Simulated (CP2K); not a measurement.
# B4NH5 (closo-2-NB4 (H on N)): AM1

What is the energy difference between two shapes of B4NH5 (closo-2-NB4 (H on N)) at AM1? The job is set up through an ASE script.

The calculation is run with CP2K 2026.2.

5 further runs of the same task are left out: 5 set aside as unsound or not needed.

## (1) The system as given

B4NH5 has 10 atoms, charge 0, and is taken as a singlet. Geometry: relaxed at GFN2-xTB.

Bond lengths: N1–B2 1.655 Å, N1–B3 1.501 Å, B2–B3 1.735 Å, N1–B4 1.500 Å, B2–B4 1.555 Å, N1–B5 1.655 Å, B3–B5 1.555 Å, B4–B5 1.735 Å, N1–H6 1.011 Å, B2–H7 1.163 Å, B3–H8 1.167 Å, B4–H9 1.167 Å, B5–H10 1.163 Å. Some angles: N1–B2–B3 52.5°, N1–B2–B4 55.6°, B3–B2–B4 99.1°, B2–N1–B3 66.5°, B2–N1–B4 58.8°, B2–N1–B5 67.2°, B3–N1–B4 113.2°, B3–N1–B5 58.8°, B4–N1–B5 66.5°, N1–B3–B2 61.0°.

## (2) Energy and forces at AM1

Contents of calc.py:

```python
import numpy as np
from ase import Atoms
from ase.calculators.cp2k import CP2K

atoms = Atoms(['N', 'B', 'B', 'B', 'B', 'H', 'H', 'H', 'H', 'H'],
              positions=[(0.087610, 0.468700, 0.568970),
                         (0.595510, -0.929770, -0.155170),
                         (0.705390, 0.683870, -0.781810),
                         (-0.725420, -0.789410, 0.653100),
                         (-0.745870, 0.127620, -0.820010),
                         (0.208350, 1.107310, 1.343240),
                         (1.625040, -1.470870, -0.137660),
                         (1.584230, 1.419310, -1.003770),
                         (-1.509690, -1.022790, 1.485640),
                         (-1.825150, 0.406030, -1.152530)])
atoms.set_cell([11.5, 10.9, 10.6])
atoms.center()
cp2k_input = """
&FORCE_EVAL
 METHOD Quickstep
 &DFT
  CHARGE 0
  MULTIPLICITY 1
  &QS
   METHOD AM1
   EPS_DEFAULT 1.0E-10
   &SE
    &COULOMB
     CUTOFF [angstrom] 50
     RC_RANGE [angstrom] 0
    &END COULOMB
    &EXCHANGE
     CUTOFF [angstrom] 50
     RC_RANGE [angstrom] 0
    &END EXCHANGE
   &END SE
  &END QS
  &POISSON
   PERIODIC NONE
   POISSON_SOLVER ANALYTIC
  &END POISSON
  &SCF
   SCF_GUESS ATOMIC
   EPS_SCF 1.0E-07
   MAX_SCF 80
   ADDED_MOS 2
   &DIAGONALIZATION
    ALGORITHM STANDARD
   &END DIAGONALIZATION
   &MIXING
    METHOD DIRECT_P_MIXING
    ALPHA 0.4
   &END MIXING
  &END SCF
  &PRINT
   &MOMENTS
    PERIODIC F
    REFERENCE COM
    MAX_MOMENT 1
   &END MOMENTS
   &MO ON
    ENERGIES T
    OCCUPATION_NUMBERS T
    NDIGITS 6
    &EACH
     QS_SCF 0
    &END EACH
    ADD_LAST NUMERIC
   &END MO
   &HIRSHFELD OFF
   &END HIRSHFELD
  &END PRINT
 &END DFT
 &SUBSYS
 &END SUBSYS
&END FORCE_EVAL
"""
calc = CP2K(command="cp2k.psmp -s", label="molecule", inp=cp2k_input, basis_set=None, basis_set_file=None, potential_file=None, pseudo_potential=None, xc=None, cutoff=None, max_scf=None, charge=None, uks=False,
            force_eval_method=None, print_level="LOW", poisson_solver=None, stress_tensor=False)
atoms.calc = calc
e = atoms.get_potential_energy()
f = atoms.get_forces()
print(f"energy = {e:.6f} eV")
print("forces (eV/angstrom):")
for s, v in zip(atoms.get_chemical_symbols(), f):
    print(f"{s:2s} {v[0]:10.5f} {v[1]:10.5f} {v[2]:10.5f}")
```

Launch:

```bash
$ OMP_NUM_THREADS=1 python calc.py
```

Log:

```text
energy = -549.685629 eV
forces (eV/angstrom):
N     0.53308    2.86004    3.47766
B    -1.01659   -2.19309    0.79652
B    -1.98912    0.22285   -0.42565
B     1.88955   -0.74853   -0.20762
B     0.81838    1.07650   -2.17018
H    -0.13397   -0.69312   -0.83835
H     0.54233   -0.36342   -0.24960
H     0.54353    0.06705   -0.21330
H    -0.55677   -0.13709    0.12434
H    -0.63042   -0.09118   -0.29381
```

molecule.out:

```text
CP2K| version string:                                       CP2K version 2026.2
 CP2K| Input file name                                              molecule.inp

 GLOBAL| Basis set file name                                           BASIS_SET
 GLOBAL| Potential file name                                           POTENTIAL
 GLOBAL| Coordinate file name                                      __STD_INPUT__
 GLOBAL| Method name                                                        CP2K
 GLOBAL| Project name                                                   molecule
 GLOBAL| Run type                                                   ENERGY_FORCE
 GLOBAL| FFT library                                                       FFTW3
 GLOBAL| Diagonalization library                                       ScaLAPACK
 GLOBAL| Global print level                                                  LOW
 GLOBAL| Total number of message passing processes                             1
 GLOBAL| Number of threads for this process                                    1
 GLOBAL| CPU model name            Intel(R) Xeon(R) Platinum 8375C CPU @ 2.90GHz

 GENERATE|  Preliminary Number of Bonds generated:                             0
 GENERATE|  Achieved consistency in connectivity generation.

 *** WARNING in qs_kind_types.F:2264 :: Information provided in the input ***
 *** file regarding BASIS for KIND <N> will be ignored!                   ***

 *** WARNING in qs_kind_types.F:2264 :: Information provided in the input ***
 *** file regarding BASIS for KIND <B> will be ignored!                   ***

 *** WARNING in qs_kind_types.F:2264 :: Information provided in the input ***
 *** file regarding BASIS for KIND <H> will be ignored!                   ***

                                   2008 - 2015

[... 51 lines left out ...]
  Step     Update method      Time    Convergence         Total energy    Change
[... 26 lines left out ...]
  *** SCF run converged in    24 steps ***
[... 6 lines left out ...]
  Total energy [eV]:                                         -549.68562862341935
[... 2 lines left out ...]
  Heat of formation [kcal/mol]:                                99.35104162524304
[... 13 lines left out ...]
 SE_DIPOLE| Dipole type                                             non-periodic
 SE_DIPOLE| Moment [a.u.]          -0.08514271      -0.46437970      -0.56471497
 SE_DIPOLE| Moment [Debye]         -0.21641116      -1.18033536      -1.43536214
 SE_DIPOLE| Derivative [a.u.]       0.00000000       0.00000000       0.00000000

 ENERGY| Total FORCE_EVAL ( QS ) energy [hartree]            -20.200576035421946

 -------------------------------------------------------------------------------
 -                                                                             -
 -                                T I M I N G                                  -
 -                                                                             -
 -------------------------------------------------------------------------------
 SUBROUTINE                       CALLS  ASD         SELF TIME        TOTAL TIME
                                MAXIMUM       AVERAGE  MAXIMUM  AVERAGE  MAXIMUM
 CP2K                                 1  1.0    0.030    0.030    0.079    0.079
 qs_forces                            1  2.0    0.000    0.000    0.039    0.039
 qs_energies                          1  3.0    0.000    0.000    0.037    0.037
 scf_env_do_scf                       1  4.0    0.000    0.000    0.035    0.035
 scf_env_do_scf_inner_loop           24  5.0    0.001    0.001    0.035    0.035
 qs_scf_new_mos                      24  6.0    0.000    0.000    0.026    0.026
 calculate_dm_sparse                 24  7.0    0.000    0.000    0.015    0.015
 cp_dbcsr_plus_fm_fm_t               24  8.0    0.000    0.000    0.015    0.015
 dbcsr_multiply_generic              24  9.0    0.001    0.001    0.011    0.011
 rebuild_ks_matrix                   25  6.9    0.000    0.000    0.008    0.008
 build_se_fock_matrix                25  7.9    0.000    0.000    0.008    0.008
 qs_ks_update_qs_env                 24  6.0    0.000    0.000    0.007    0.007
 read_input                           1  2.0    0.004    0.004    0.006    0.006
 make_m2s                            48 10.0    0.000    0.000    0.006    0.006
 build_fock_matrix_coulomb           25  8.9    0.002    0.002    0.006    0.006
 -------------------------------------------------------------------------------

 -------------------------------------------------------------------------------
```

Run time: 1.4 s. Hardware: 1 thread of Intel Xeon Platinum 8375C at 2.90GHz (Ice Lake), shared host; peak memory 0.19 GiB.

## (3) The distorted shape

Contents of cp2k_ase.py:

```python
import numpy as np
from ase import Atoms
from ase.calculators.cp2k import CP2K

atoms = Atoms(['N', 'B', 'B', 'B', 'B', 'H', 'H', 'H', 'H', 'H'],
              positions=[(0.073825, 0.481281, 0.547741),
                         (0.568682, -0.909049, -0.114926),
                         (0.739397, 0.674638, -0.895998),
                         (-0.763850, -0.715896, 0.801341),
                         (-0.655381, 0.048559, -0.787804),
                         (0.232755, 1.038464, 1.484273),
                         (1.640944, -1.476061, 0.022226),
                         (1.632371, 1.407276, -1.025121),
                         (-1.507593, -1.036195, 1.472293),
                         (-1.855655, 0.371001, -1.120842)])
atoms.set_cell([11.5, 10.9, 10.6])
atoms.center()
cp2k_input = """
&FORCE_EVAL
 METHOD QUICKSTEP
 &DFT
  # Quickstep
  &QS
   METHOD AM1
   EPS_DEFAULT 1.0E-10
   &SE
    &COULOMB
     CUTOFF [angstrom] 50
     RC_RANGE [angstrom] 0
    &END COULOMB
    &EXCHANGE
     CUTOFF [angstrom] 50
     RC_RANGE [angstrom] 0
    &END EXCHANGE
   &END SE
  &END QS
  # no periodic images
  &POISSON
   PERIODIC NONE
   POISSON_SOLVER ANALYTIC
  &END POISSON
  # self-consistent field
  &SCF
   SCF_GUESS ATOMIC
   EPS_SCF 1.0E-07
   MAX_SCF 80
   ADDED_MOS 2
   &DIAGONALIZATION
    ALGORITHM STANDARD
   &END DIAGONALIZATION
   &MIXING
    METHOD DIRECT_P_MIXING
    ALPHA 0.4
   &END MIXING
  &END SCF
  # extra output
  &PRINT
   &MOMENTS
    PERIODIC F
    REFERENCE COM
    MAX_MOMENT 1
   &END MOMENTS
   &MO ON
    ENERGIES T
    OCCUPATION_NUMBERS T
    NDIGITS 6
    &EACH
     QS_SCF 0
    &END EACH
    ADD_LAST NUMERIC
   &END MO
   &HIRSHFELD OFF
   &END HIRSHFELD
  &END PRINT
 &END DFT
 &SUBSYS
 &END SUBSYS
&END FORCE_EVAL
"""
cp2k = CP2K(command="cp2k.psmp -s", label="qs", inp=cp2k_input, basis_set=None, basis_set_file=None, potential_file=None, pseudo_potential=None, xc=None, cutoff=None, max_scf=None, charge=None, uks=False,
            force_eval_method=None, print_level="LOW", poisson_solver=None, stress_tensor=False)
atoms.calc = cp2k
e = atoms.get_potential_energy()
f = atoms.get_forces()
print(f"energy = {e:.6f} eV")
print("forces (eV/angstrom):")
for s, v in zip(atoms.get_chemical_symbols(), f):
    print(f"{s:2s} {v[0]:10.5f} {v[1]:10.5f} {v[2]:10.5f}")
```

Launch:

```bash
$ OMP_NUM_THREADS=1 python cp2k_ase.py
```

Log:

```text
energy = -548.269075 eV
forces (eV/angstrom):
N     0.90212    3.64787    7.27446
B     0.89386   -3.36359    1.79401
B    -2.26355   -0.03239    0.16614
B     6.56385   -0.26289   -3.79603
B    -3.96825    2.86208   -5.13533
H    -0.43812   -1.13459   -3.60925
H    -1.26379    0.48996   -0.36394
H     0.81724    0.01752   -0.16644
H    -4.03357   -1.07717    3.17801
H     2.79022   -1.14679    0.65837
```

qs.out:

```text
CP2K| version string:                                       CP2K version 2026.2
 CP2K| Input file name                                                    qs.inp

 GLOBAL| Basis set file name                                           BASIS_SET
 GLOBAL| Potential file name                                           POTENTIAL
 GLOBAL| Coordinate file name                                      __STD_INPUT__
 GLOBAL| Method name                                                        CP2K
 GLOBAL| Project name                                                         qs
 GLOBAL| Run type                                                   ENERGY_FORCE
 GLOBAL| FFT library                                                       FFTW3
 GLOBAL| Diagonalization library                                       ScaLAPACK
 GLOBAL| Global print level                                                  LOW
 GLOBAL| Total number of message passing processes                             1
 GLOBAL| Number of threads for this process                                    1
 GLOBAL| CPU model name            Intel(R) Xeon(R) Platinum 8375C CPU @ 2.90GHz

 GENERATE|  Preliminary Number of Bonds generated:                             0
 GENERATE|  Achieved consistency in connectivity generation.

 *** WARNING in qs_kind_types.F:2264 :: Information provided in the input ***
 *** file regarding BASIS for KIND <N> will be ignored!                   ***

 *** WARNING in qs_kind_types.F:2264 :: Information provided in the input ***
 *** file regarding BASIS for KIND <B> will be ignored!                   ***

 *** WARNING in qs_kind_types.F:2264 :: Information provided in the input ***
 *** file regarding BASIS for KIND <H> will be ignored!                   ***

                                   2008 - 2015

[... 51 lines left out ...]
  Step     Update method      Time    Convergence         Total energy    Change
[... 26 lines left out ...]
  *** SCF run converged in    24 steps ***
[... 6 lines left out ...]
  Total energy [eV]:                                         -548.26907507988619
[... 2 lines left out ...]
  Heat of formation [kcal/mol]:                               132.01754496049696
[... 13 lines left out ...]
 SE_DIPOLE| Dipole type                                             non-periodic
 SE_DIPOLE| Moment [a.u.]          -0.04234447      -0.57359624      -0.72061506
 SE_DIPOLE| Moment [Debye]         -0.10762889      -1.45793608      -1.83162062
 SE_DIPOLE| Derivative [a.u.]       0.00000000       0.00000000       0.00000000

 ENERGY| Total FORCE_EVAL ( QS ) energy [hartree]            -20.148518648300477

 -------------------------------------------------------------------------------
 -                                                                             -
 -                                T I M I N G                                  -
 -                                                                             -
 -------------------------------------------------------------------------------
 SUBROUTINE                       CALLS  ASD         SELF TIME        TOTAL TIME
                                MAXIMUM       AVERAGE  MAXIMUM  AVERAGE  MAXIMUM
 CP2K                                 1  1.0    0.039    0.039    0.088    0.088
 qs_forces                            1  2.0    0.000    0.000    0.039    0.039
 qs_energies                          1  3.0    0.000    0.000    0.037    0.037
 scf_env_do_scf                       1  4.0    0.000    0.000    0.036    0.036
 scf_env_do_scf_inner_loop           24  5.0    0.001    0.001    0.035    0.035
 qs_scf_new_mos                      24  6.0    0.000    0.000    0.026    0.026
 calculate_dm_sparse                 24  7.0    0.000    0.000    0.015    0.015
 cp_dbcsr_plus_fm_fm_t               24  8.0    0.000    0.000    0.015    0.015
 dbcsr_multiply_generic              24  9.0    0.001    0.001    0.011    0.011
 rebuild_ks_matrix                   25  6.9    0.000    0.000    0.008    0.008
 build_se_fock_matrix                25  7.9    0.000    0.000    0.008    0.008
 qs_ks_update_qs_env                 24  6.0    0.000    0.000    0.007    0.007
 read_input                           1  2.0    0.004    0.004    0.007    0.007
 make_m2s                            48 10.0    0.000    0.000    0.006    0.006
 build_fock_matrix_coulomb           25  8.9    0.002    0.002    0.006    0.006
 -------------------------------------------------------------------------------

 -------------------------------------------------------------------------------
```

It took 1.4 s on 1 thread of Intel Xeon Platinum 8375C at 2.90GHz (Ice Lake), shared host; peak memory 0.18 GiB.

## (4) What came out

At AM1:

```
                              quantity           value
             first shape: total energy    -20.20058 Eh
            first shape: dipole moment          1.87 D
              first shape: HOMO energy        -8.44 eV
              first shape: LUMO energy         0.17 eV
            first shape: HOMO–LUMO gap         8.61 eV
        first shape: heat of formation   99.4 kcal/mol
         distorted shape: total energy    -20.14852 Eh
        distorted shape: dipole moment          2.34 D
          distorted shape: HOMO energy        -8.10 eV
          distorted shape: LUMO energy         0.59 eV
        distorted shape: HOMO–LUMO gap         8.69 eV
    distorted shape: heat of formation  132.0 kcal/mol
energy change with the atoms displaced        1.417 eV
```

In words: With the atoms displaced the energy rises by 1.42 eV (33 kcal/mol). The first shape isn't relaxed at this level, so the change isn't measured from a minimum.
